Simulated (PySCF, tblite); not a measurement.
**C5H4NSSe−: geometry, infrared bands and NMR shifts**

Aim: predict the infrared bands and NMR shifts of C5H4NSSe− (`Sc1ccc([Se-])nc1`).

The runs use tblite 0.8.0 and PySCF 2.14.0, with density-fitted response routines of our own; the level of theory stands in each step. All values are computed, except where a source is named. Atoms are numbered from 0 throughout.

### Step 1. The molecule as given

12 atoms, charge -1, multiplicity 1; geometry from: force field or distance geometry start.

Bonds of the start (Å): S0–C1 1.80, C1–C2 1.37, C2–C3 1.41, C3–C4 1.38, C4–Se5 2.14, C4–N6 1.35, N6–C7 1.36, C7–C1 1.37, S0–H8 1.42, C2–H9 1.07, C3–H10 1.07, C7–H11 1.07.

### Step 2. Geometry optimisation with GFN2-xTB

What the job is given:

```
{"job": {"kind": "relax", "xc": "GFN2-xTB", "basis": "xTB"}, "charge": -1, "multiplicity": 1}
S      2.702900     0.635600     0.015100
C      0.973900     0.156200    -0.142000
C      0.061400     0.960200     0.498400
C     -1.306500     0.647700     0.409700
C     -1.606900    -0.498100    -0.292000
Se    -3.661200    -1.081300    -0.481000
N     -0.682800    -1.265600    -0.903800
C      0.642100    -0.975000    -0.838000
H      3.325300    -0.039000     1.097400
H      0.286800     1.841800     1.053900
H     -2.053200     1.247800     0.892200
H      1.319300    -1.631100    -1.335900
```

On the command line:

```sh
$ OMP_NUM_THREADS=1 python probes_run.py task.json out
```

The driver reads the jobs from task.json and runs them one after another.

Log:

```text
step      E/eV     max force
  0    -606.83877    3.185
  1    -607.18130    2.662
  2    -607.46928    1.920
  3    -607.60709    1.835
  4    -607.66806    0.595
  5    -607.70211    0.439
  6    -607.72530    0.450
  7    -607.73574    0.390
  8    -607.74805    0.256
  9    -607.75613    0.239
 10    -607.76242    0.267
 11    -607.76578    0.164
 12    -607.76794    0.122
 13    -607.76994    0.156
 14    -607.77195    0.172
 15    -607.77354    0.150
 16    -607.77449    0.075
 17    -607.77499    0.065
 18    -607.77536    0.052
 19    -607.77571    0.055
 20    -607.77601    0.043
 21    -607.77624    0.041
 22    -607.77641    0.033
 23    -607.77657    0.044
 24    -607.77675    0.052
 25    -607.77697    0.046
 26    -607.77720    0.038
 27    -607.77737    0.031
 28    -607.77748    0.029
 29    -607.77759    0.032
 30    -607.77771    0.031
 31    -607.77781    0.026
 32    -607.77788    0.018
 33    -607.77791    0.017
 34    -607.77796    0.018
 35    -607.77803    0.025
 36    -607.77811    0.029
 37    -607.77821    0.026
 38    -607.77832    0.029
 39    -607.77845    0.036
 40    -607.77860    0.032
 41    -607.77871    0.026
 42    -607.77878    0.022
 43    -607.77883    0.018
 44    -607.77888    0.019
 45    -607.77892    0.018
 46    -607.77894    0.012
 47    -607.77896    0.015
 48    -607.77898    0.019
 49    -607.77904    0.026
 50    -607.77912    0.031
 51    -607.77921    0.029
 52    -607.77928    0.018
 53    -607.77933    0.020
 54    -607.77939    0.026
 55    -607.77953    0.032
 56    -607.77985    0.049
 57    -607.78028    0.100
 58    -607.78078    0.129
 59    -607.78217    0.155
 60    -607.78329    0.407
 61    -607.78502    0.174
 62    -607.78793    0.091
 63    -607.78975    0.215
 64    -607.79138    0.257
 65    -607.79369    0.164
 66    -607.79572    0.233
 67    -607.80014    0.207
 68    -607.80422    0.227
 69    -607.80761    0.129
 70    -607.78924    0.952
 71    -607.81030    0.135
 72    -607.81199    0.132
 73    -607.81282    0.695
 74    -607.81985    0.091
 75    -607.82274    0.119
 76    -607.81475    0.844
 77    -607.82733    0.106
 78    -607.82974    0.122
 79    -607.82226    0.857
 80    -607.83461    0.092
 81    -607.83694    0.109
 82    -607.83449    0.660
 83    -607.84103    0.086
 84    -607.84249    0.103
 85    -607.84396    0.320
 86    -607.84530    0.104
 87    -607.84593    0.067
 88    -607.84683    0.077
 89    -607.84715    0.047
 90    -607.84754    0.041
 91    -607.84779    0.032
 92    -607.84789    0.022
 93    -607.84791    0.012
 94    -607.84793    0.013
 95    -607.84794    0.009
```

Relaxation path: (not every step is listed)

```csv
step,energy from step 0 (eV),largest force (eV/Å)
0,0.0000,3.1851
1,-0.3425,2.6619
2,-0.6305,1.9205
3,-0.7683,1.8345
4,-0.8293,0.5949
5,-0.8633,0.4387
6,-0.8865,0.4503
7,-0.8970,0.3896
8,-0.9093,0.2560
16,-0.9357,0.0750
24,-0.9380,0.0520
32,-0.9391,0.0177
40,-0.9398,0.0319
48,-0.9402,0.0190
56,-0.9411,0.0493
64,-0.9526,0.2566
72,-0.9732,0.1317
80,-0.9958,0.0922
88,-1.0081,0.0769
90,-1.0088,0.0411
91,-1.0090,0.0323
92,-1.0091,0.0217
93,-1.0091,0.0119
94,-1.0092,0.0130
95,-1.0092,0.0091
```

Distances of close pairs at the start and the end, largest changes first:

```csv
bond,before (Å),after (Å),change (Å)
C4–Se5,2.144,1.850,-0.294
S0–H8,1.419,1.332,-0.087
N6–C7,1.358,1.313,-0.045
C2–C3,1.406,1.371,-0.035
C3–C4,1.377,1.405,+0.028
C7–H11,1.066,1.088,+0.021
C1–C2,1.374,1.395,+0.021
C4–N6,1.348,1.329,-0.019
```

The end geometry stands in the next job.

### Step 3. Vibrational analysis with GFN2-xTB

What the job is given:

```
{"job": {"kind": "ir", "xc": "GFN2-xTB", "basis": "xTB"}, "charge": -1, "multiplicity": 1}
S      2.684146     0.668411     0.425579
C      0.983565     0.218607     0.140162
C     -0.041949     1.052757     0.586985
C     -1.339474     0.677045     0.350788
C     -1.596824    -0.526572    -0.326823
Se    -3.338033    -1.055102    -0.661074
N     -0.605103    -1.306823    -0.743981
C      0.637944    -0.949033    -0.519933
H      3.191955    -0.409304    -0.169465
H      0.193299     1.973313     1.105571
H     -2.170926     1.285659     0.673972
H      1.402599    -1.629645    -0.887807
```

Log:

```text
mode    cm-1     km/mol
  1      72.6      3.52
  2     169.3     39.00
  3     172.6      3.04
  4     260.9      0.40
  5     264.1      0.01
  6     300.0      5.08
  7     368.1      1.57
  8     429.5      1.15
  9     486.8     10.79
 10     601.3      1.70
 11     666.4      7.81
 12     729.0      0.80
 13     795.5     15.40
 14     845.7     13.09
 15     874.6      0.38
 16     909.1      0.07
 17     983.9     76.37
 18    1090.1    335.67
 19    1128.2      2.57
 20    1147.1     11.57
 21    1244.4     17.08
 22    1302.3      6.59
 23    1373.9    148.06
 24    1406.9     95.30
 25    1510.5     63.70
 26    1559.9    279.59
 27    2419.0    109.08
 28    2976.0     90.03
 29    3045.6     57.84
 30    3082.5     29.92
```

Which atoms move in the most intense modes:

```csv
cm⁻¹,km/mol,atoms
984,76.4,"N6 22 %, C3 18 %, C2 15 %, C7 15 %"
1090,335.7,"C4 44 %, H10 29 %"
1374,148.1,"N6 29 %, C7 17 %, H9 16 %, C2 16 %"
1407,95.3,"C7 20 %, C3 19 %, H11 17 %, H10 10 %"
1510,63.7,"C1 32 %, C4 20 %, C2 18 %, N6 10 %"
1560,279.6,"C2 28 %, C3 28 %, C7 22 %, N6 10 %"
2419,109.1,H8 97 %
2976,90.0,H11 93 %
```

### Step 4. Nuclear shieldings: PBE0/pcSseg-1

Same as in step 3 but for these lines:

```diff
@@ -1,2 +1,2 @@
-{"job": {"kind": "ir", "xc": "GFN2-xTB", "basis": "xTB"}, "charge": -1, "multiplicity": 1}
+{"job": {"kind": "nmr", "xc": "PBE0", "basis": "pcSseg-1"}, "charge": -1, "multiplicity": 1}
 S      2.684146     0.668411     0.425579
```

Level: GIAO PBE0/pcSseg-1 NMR shielding, non-relativistic, gas phase.

Log:

```text
coarse grid: 54560 points
cycle   1  E = -3046.3867325499  dE =  4.293e-01  |g| = 7.164e-01  |ddm| = 3.922e+00
cycle   2  E = -3046.3610625116  dE =  2.567e-02  |g| = 5.767e-01  |ddm| = 2.254e+00
cycle   3  E = -3046.4241393133  dE = -6.308e-02  |g| = 3.973e-01  |ddm| = 1.708e+00
cycle   4  E = -3046.4628951197  dE = -3.876e-02  |g| = 6.590e-02  |ddm| = 4.834e-01
cycle   5  E = -3046.4638225529  dE = -9.274e-04  |g| = 3.784e-02  |ddm| = 1.165e-01
cycle   6  E = -3046.4641237160  dE = -3.012e-04  |g| = 8.308e-03  |ddm| = 4.420e-02
cycle   7  E = -3046.4641399391  dE = -1.622e-05  |g| = 3.369e-03  |ddm| = 1.523e-02
cycle   8  E = -3046.4641427857  dE = -2.847e-06  |g| = 9.041e-04  |ddm| = 5.294e-03
final grid: 113344 points
cycle   9  E = -3046.4641896068  dE =  3.092e-07  |g| = 1.502e-03  |ddm| = 3.458e-03
cycle  10  E = -3046.4641884445  dE =  1.162e-06  |g| = 2.622e-03  |ddm| = 5.167e-03
cycle  11  E = -3046.4641901551  dE = -1.711e-06  |g| = 1.809e-04  |ddm| = 3.338e-03
cycle  12  E = -3046.4641901636  dE = -8.478e-09  |g| = 2.679e-05  |ddm| = 2.183e-04
cycle  13  E = -3046.4641901638  dE = -1.828e-10  |g| = 9.095e-06  |ddm| = 4.592e-05
converged SCF energy = -3046.4641901638

GIAO shielding tensors (ppm)
atom      isotropic    diamagn.    paramagn.     s11        s22        s33       span
  0 S      572.738    1055.369    -482.630    410.489    450.295    857.431    446.942
  1 C       75.834     265.119    -189.284    -22.472    104.504    145.472    167.944
  2 C       59.088     250.012    -190.924    -46.529     60.766    163.028    209.557
  3 C       51.841     253.072    -201.231    -52.494     71.653    136.366    188.861
  4 C      -13.541     249.236    -262.777   -125.556    -42.824    127.757    253.313
  5 Se    1381.589    2999.918   -1618.328   1015.753   1315.619   1813.395    797.642
  6 N      -90.587     331.099    -421.686   -357.337   -163.851    249.427    606.763
  7 C       39.445     248.342    -208.897    -59.671     69.955    108.052    167.724
  8 H       29.251      30.561      -1.310     22.776     28.173     36.804     14.028
  9 H       25.739      31.926      -6.187     22.179     24.649     30.389      8.210
 10 H       24.063      31.448      -7.385     19.685     21.566     30.938     11.253
 11 H       24.347      32.232      -7.886     20.088     23.402     29.550      9.463
```

Wall time 34 s (1 thread of Arm Neoverse V1, shared host); peak memory 0.91 GiB.

Shifts follow as δ = σ(reference) − σ, with reference shieldings (ppm) from runs at the same level and on the same kind of geometry: 1H TMS 31.72, 13C TMS 186.9, 15N NH3 267.7, 77Se Me2Se 1758, 33S CS2 504. The references are single molecules in the gas phase, so shifts against H2O, NH3, PH3, H3PO4 or CFCl3 are not on the usual liquid scales and can be off by tens of ppm.

```csv
atoms,environment,σ (ppm),δ (ppm)
C4,substituted aromatic carbon next to a ring nitrogen,-13.5,200.5
C7,aromatic CH next to a ring nitrogen,39.4,147.5
C3,aromatic CH,51.8,135.1
C2,aromatic CH,59.1,127.8
C1,aromatic carbon bearing sulfur,75.8,111.1
H10,hydrogen on an aromatic CH,24.06,7.65
H11,hydrogen on an aromatic CH next to a ring nitrogen,24.35,7.37
H9,hydrogen on an aromatic CH,25.74,5.98
H8,hydrogen on a thiol sulfur,29.25,2.47
S0,thiol sulfur,573,-69
Se5,selenium bonded to C,1382,377
N6,pyridine-type ring nitrogen,-90.6,358.3
```

Charges from the same density, by scheme (e):

```csv
atoms,Mulliken,IAO,Hirshfeld,ESP fit
S0,-0.08,-0.06,-0.11,-0.32
C1,-0.47,-0.19,-0.07,-0.60
C2,0.07,-0.16,-0.08,0.39
C3,-0.06,-0.18,-0.08,-0.61
C4,0.02,0.00,0.00,0.61
Se5,-0.53,-0.54,-0.55,-0.73
N6,-0.43,-0.30,-0.20,-0.77
C7,0.21,-0.04,-0.03,0.64
```

Mayer bond orders: S0–C1 1.00, C1–C2 1.29, C2–C3 1.51, C3–C4 1.21, C4–Se5 1.22, C4–N6 1.36, N6–C7 1.56, C7–C1 1.34.

Ring of atoms C1, C2, C3, C4, N6, C7: NICS(0) -2.4, NICS(1) -6.4, NICS(1)zz -13.2 ppm (means of both faces).

### Step 5. Outcome

| quantity | value |
| --- | --- |
| strongest single infrared mode (GFN2-xTB) | 1090 cm⁻¹, 336 km/mol |
| zero-point energy (GFN2-xTB) | 46.1 kcal/mol |
| 13C shifts against TMS (PBE0/pcSseg-1) | 200.5, 147.5, 135.1, 127.8, 111.1 ppm |
| 1H shifts against TMS (PBE0/pcSseg-1) | 7.65, 7.37, 5.98, 2.47 ppm |
| 33S shifts against CS2 (PBE0/pcSseg-1) | -69 ppm |
| 77Se shifts against Me2Se (PBE0/pcSseg-1) | 377 ppm |
| 15N shifts against NH3 (PBE0/pcSseg-1) | 358.3 ppm |

**Reading.** Relaxing lowered the energy by 1.009 eV in 95 steps; the close pair that moved most is C4–Se5, from 2.144 to 1.850 Å. No mode is imaginary among the 30: a minimum at this level. The strongest single mode, at 1090 cm⁻¹, moves mainly C4 and H10. Unscaled tight-binding wavenumbers are off by several per cent, some by more. Its intensities can rank the bands wrongly. At PBE0/pcSseg-1: Shielding is most anisotropic at Se5 (span 798 ppm, paramagnetic term -1618 ppm). Spin-orbit coupling is left out, which matters for shieldings and couplings at and beside the heavy atoms.
